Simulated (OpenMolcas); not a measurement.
**Ir⁶⁺ among point charges: CASSCF and CASPT2 levels and susceptibility**

Aim: the splitting of the states of Ir⁶⁺ in the field of 6 point charges, its lowest levels with spin-orbit coupling and its magnetic susceptibility.

Program: OpenMolcas 26.06. Level of theory: state-averaged CASSCF and CASPT2, spin-orbit coupling by RASSI with atomic mean-field integrals. These are calculated values, not measurements, unless marked.

### 1 What is computed

| Quantity | Value |
| --- | --- |
| Species | Ir⁶⁺ (iridium, Z = 77, 71 electrons) |
| Basis | ANO-RCC-VDZP [7s6p4d2f], 59 functions |
| Scalar Hamiltonian | DKH2, point nucleus |
| Inactive shells | 1s 2s 2p 3s 3p 3d 4s 4p 4d 4f 5s 5p |
| Active space | 3 electrons in 5 orbitals (5d) |
| Some configurations of this space | 5d³ |
| Orbitals | optimised for each spin and parity, averaged over all roots |

The outer shells:

5d3
```
5d [↑ ][↑ ][↑ ][  ][  ]
```

The ion sits among 6 point charges of -1.7 e arranged as a trigonal prism (D3h), 1.84 Å from the ion, with a polar angle of 41.7° against the regular 49.1°.

Each step is its own input file, run in one work folder so that later steps find the files of earlier ones. Labels, J, g values, rates, χT and fits are worked out afterwards by a script from the matrices that RASSI stores.

### 2 Basis and integrals

File a.inp:

```
&GATEWAY
Coord
1

Ir 0.0 0.0 0.0
Basis=ANO-RCC-VDZP
Group=NoSym
NoMove
AngMom=0.0 0.0 0.0
AMFI
XField
6 Angstrom 0
1.224863 0.000000 1.373066 -1.700000
-0.612431 1.060762 1.373066 -1.700000
-0.612431 -1.060762 1.373066 -1.700000
1.224863 0.000000 -1.373066 -1.700000
-0.612431 1.060762 -1.373066 -1.700000
-0.612431 -1.060762 -1.373066 -1.700000
&SEWARD
```

Command:

```console
$ OMP_NUM_THREADS=1 MOLCAS_MEM=1689 MOLCAS_PROJECT=a pymolcas a.inp > a.log
```

Log:

```text
Basis set label: IR.ANO-RCC...7S6P4D2F.

      Electronic valence basis set:
      ------------------
      Associated Effective Charge  77.000000 au
      Associated Actual Charge     77.000000 au
      Nuclear Model: Point charge

      Shell  nPrim  nBasis  Cartesian Spherical Contaminant
         s      24       7        X
         p      21       6        X
         d      15       4                 X
         f      11       2                 X
                  Relativistic Douglas-Kroll-Hess integrals:
                    - DKH order of Hamiltonian: 2
                    - DKH order of Properties : 0
                  Atomic mean-field integrals
```

### 3 Reference wave functions, quartets, 10 roots

File a.inp:

```
&RASSCF
FileOrb=start.orb
Symmetry=1
Spin=4
nActEl=3 0 0
Inactive=34
Ras2=5
CIRoot=10 10 1
SDav=10
CIMx=300
Iter=120 100
PrWF=0.3
OrbListing=Nothing
MaxOrb=0
>>> COPY $Project.JobIph JOB001
```

start.orb holds the contracted functions of the basis, ordered by shell, or the orbitals of the step before.

Log:

```text
Wave function specifications:
      -----------------------------

      Number of closed shell electrons          68
      Number of electrons in active shells       3
      Max number of holes in RAS1 space          0
      Max nr of electrons in RAS3 space          0
      Number of inactive orbitals               34
      Number of active orbitals                  5
      Number of secondary orbitals              20
      Spin quantum number                      1.5
      State symmetry                             1
Orbital specifications:
      -----------------------

      Symmetry species                           1
                                                 a
      Frozen orbitals                            0
      Inactive orbitals                         34
      Active orbitals                            5
      RAS1 orbitals                              0
      RAS2 orbitals                              5
      RAS3 orbitals                              0
      Secondary orbitals                        20
      Deleted orbitals                           0
      Number of basis functions                 59
      Number of CSFs                            10
      Number of root(s) required                10
      Iter CI   SX   CI       RASSCF       Energy    max ROT     max BLB   max BLB  Level Ln srch  Step   QN
          iter iter root      energy       change     param      element    value   shift minimum  type update
 Nr of preliminary CI iterations:   1
      Total energies have been shifted. Add               -17000.00 au
        1   1    8    0  -819.49076190    0.00E+00   2.73E-01*  34  44 1  5.41E-01*  0.00   0.00    SX    NO
        2   1    7    0  -820.07888725   -5.88E-01*  4.80E-02   24  53 1 -1.27E-01*  0.00   0.00    SX    NO
        3   1    7    0  -820.09716716   -1.83E-02*  6.13E-03   30  59 1  2.74E-02*  0.00   0.00    SX    NO
        4   1    7    0  -820.09788450   -7.17E-04*  3.29E-03   30  59 1 -9.15E-03*  0.00   0.00    SX    NO
        5   1    7    0  -820.09797330   -8.88E-05*  9.76E-04   30  59 1  3.31E-03*  0.00   0.73    QN   YES
        6   1    5    0  -820.09798750   -1.42E-05*  5.14E-05   34  47 1 -4.26E-05   0.00   1.00    QN   YES
        7   1    4    0  -820.09798750   -2.43E-09  -1.44E-05   37  41 1 -8.74E-06   0.00   0.83    QN   YES
      Convergence after  7 iterations
        8   1    4    0  -820.09798750   -2.22E-10  -1.44E-05   32  39 1  1.16E-06   0.00   0.83    QN   YES
      Natural orbitals and occupation numbers for root  1
      sym 1:   0.015042   1.000000   0.015042   0.984958   0.984958
      Natural orbitals and occupation numbers for root  2
      sym 1:   0.923883   0.923883   0.076117   0.076117   1.000000
      Natural orbitals and occupation numbers for root  3
      sym 1:   0.076117   0.923883   1.000000   0.923883   0.076117
::    RASSCF root number  1 Total energy: -17820.18028224
::    RASSCF root number  2 Total energy: -17820.15443816
::    RASSCF root number  3 Total energy: -17820.15443812
::    RASSCF root number  4 Total energy: -17820.10469919
::    RASSCF root number  5 Total energy: -17820.10468581
::    RASSCF root number  6 Total energy: -17820.09422519
::    RASSCF root number  7 Total energy: -17820.09422519
::    RASSCF root number  8 Total energy: -17820.06464746
::    RASSCF root number  9 Total energy: -17820.06464745
::    RASSCF root number 10 Total energy: -17819.96358624
```

### 4 Reference wave functions, doublets, 40 roots

File a.inp:

```
&RASSCF
FileOrb=start.orb
Symmetry=1
Spin=2
nActEl=3 0 0
Inactive=34
Ras2=5
CIRoot=40 40 1
SDav=40
CIMx=300
Iter=120 100
PrWF=0.3
OrbListing=Nothing
MaxOrb=0
>>> COPY $Project.JobIph JOB002
```

Log:

```text
Wave function specifications:
      -----------------------------

      Number of closed shell electrons          68
      Number of electrons in active shells       3
      Max number of holes in RAS1 space          0
      Max nr of electrons in RAS3 space          0
      Number of inactive orbitals               34
      Number of active orbitals                  5
      Number of secondary orbitals              20
      Spin quantum number                      0.5
      State symmetry                             1
Orbital specifications:
      -----------------------

      Symmetry species                           1
                                                 a
      Frozen orbitals                            0
      Inactive orbitals                         34
      Active orbitals                            5
      RAS1 orbitals                              0
      RAS2 orbitals                              5
      RAS3 orbitals                              0
      Secondary orbitals                        20
      Deleted orbitals                           0
      Number of basis functions                 59
      Number of CSFs                            40
      Number of root(s) required                40
      Iter CI   SX   CI       RASSCF       Energy    max ROT     max BLB   max BLB  Level Ln srch  Step   QN
          iter iter root      energy       change     param      element    value   shift minimum  type update
 Nr of preliminary CI iterations:   1
      Total energies have been shifted. Add               -17000.00 au
        1   1    7    0  -819.99527864    0.00E+00  -6.01E-03   35  51 1 -5.29E-03*  0.00   0.00    SX    NO
        2   1    7    0  -819.99554392   -2.65E-04*  1.11E-03   34  47 1 -3.10E-03*  0.00   0.00    SX    NO
        3   1    6    0  -819.99555360   -9.68E-06*  3.28E-04   25  59 1 -9.72E-04*  0.00   0.00    SX    NO
        4   1    6    0  -819.99555476   -1.16E-06*  1.09E-04   25  59 1  3.65E-04*  0.00   0.00    SX    NO
        5   1    5    0  -819.99555492   -1.58E-07*  2.89E-05   25  59 1 -1.37E-04*  0.00   0.73    QN   YES
        6   1    2    0  -819.99555495   -2.50E-08*  1.57E-07   34  47 1 -5.00E-07   0.00   1.00    QN   YES
        7   1    2    0  -819.99555495   -7.28E-12  -4.96E-08   30  56 1 -4.38E-08   0.00   1.00    QN   YES
      Convergence after  7 iterations
        8   1    2    0  -819.99555495    1.09E-11  -4.96E-08   17  46 1 -1.10E-08   0.00   1.00    QN   YES
      Natural orbitals and occupation numbers for root  1
      sym 1:   1.672651   0.085112   0.938254   0.086177   0.217805
      Natural orbitals and occupation numbers for root  2
      sym 1:   0.938155   0.086177   1.672700   0.085112   0.217855
      Natural orbitals and occupation numbers for root  3
      sym 1:   0.995153   0.009240   1.001839   0.010155   0.983613
::    RASSCF root number  1 Total energy: -17820.10631895
::    RASSCF root number  2 Total energy: -17820.10631895
::    RASSCF root number  3 Total energy: -17820.10341553
::    RASSCF root number  4 Total energy: -17820.10341553
::    RASSCF root number  5 Total energy: -17820.08620394
::    RASSCF root number  6 Total energy: -17820.08620394
::    RASSCF root number  7 Total energy: -17820.08162493
::    RASSCF root number  8 Total energy: -17820.07836565
::    RASSCF root number  9 Total energy: -17820.07827461
::    RASSCF root number 10 Total energy: -17820.07292222
::    RASSCF root number 11 Total energy: -17820.07292220
::    RASSCF root number 12 Total energy: -17820.06905496
::    RASSCF root number 13 Total energy: -17820.05555600
::    RASSCF root number 14 Total energy: -17820.05555599
::    RASSCF root number 15 Total energy: -17820.02068365
::    RASSCF root number 16 Total energy: -17820.02068365
::    RASSCF root number 17 Total energy: -17820.01811903
::    RASSCF root number 18 Total energy: -17820.01806796
::    RASSCF root number 19 Total energy: -17820.01069080
::    RASSCF root number 20 Total energy: -17820.01069080
::    RASSCF root number 21 Total energy: -17820.00918341
::    RASSCF root number 22 Total energy: -17820.00918340
::    RASSCF root number 23 Total energy: -17820.00221931
::    RASSCF root number 24 Total energy: -17820.00221931
::    RASSCF root number 25 Total energy: -17820.00078110
::    RASSCF root number 26 Total energy: -17819.99218061
::    RASSCF root number 27 Total energy: -17819.99218061
::    RASSCF root number 28 Total energy: -17819.98687048
::    RASSCF root number 29 Total energy: -17819.96444076
::    RASSCF root number 30 Total energy: -17819.96428300
```

(Continued in part 2 of 2.)

Timing: two timed runs behind this took 11 s of wall time each, on one thread of Arm Neoverse V1. The hosts were shared, so the times are rough.
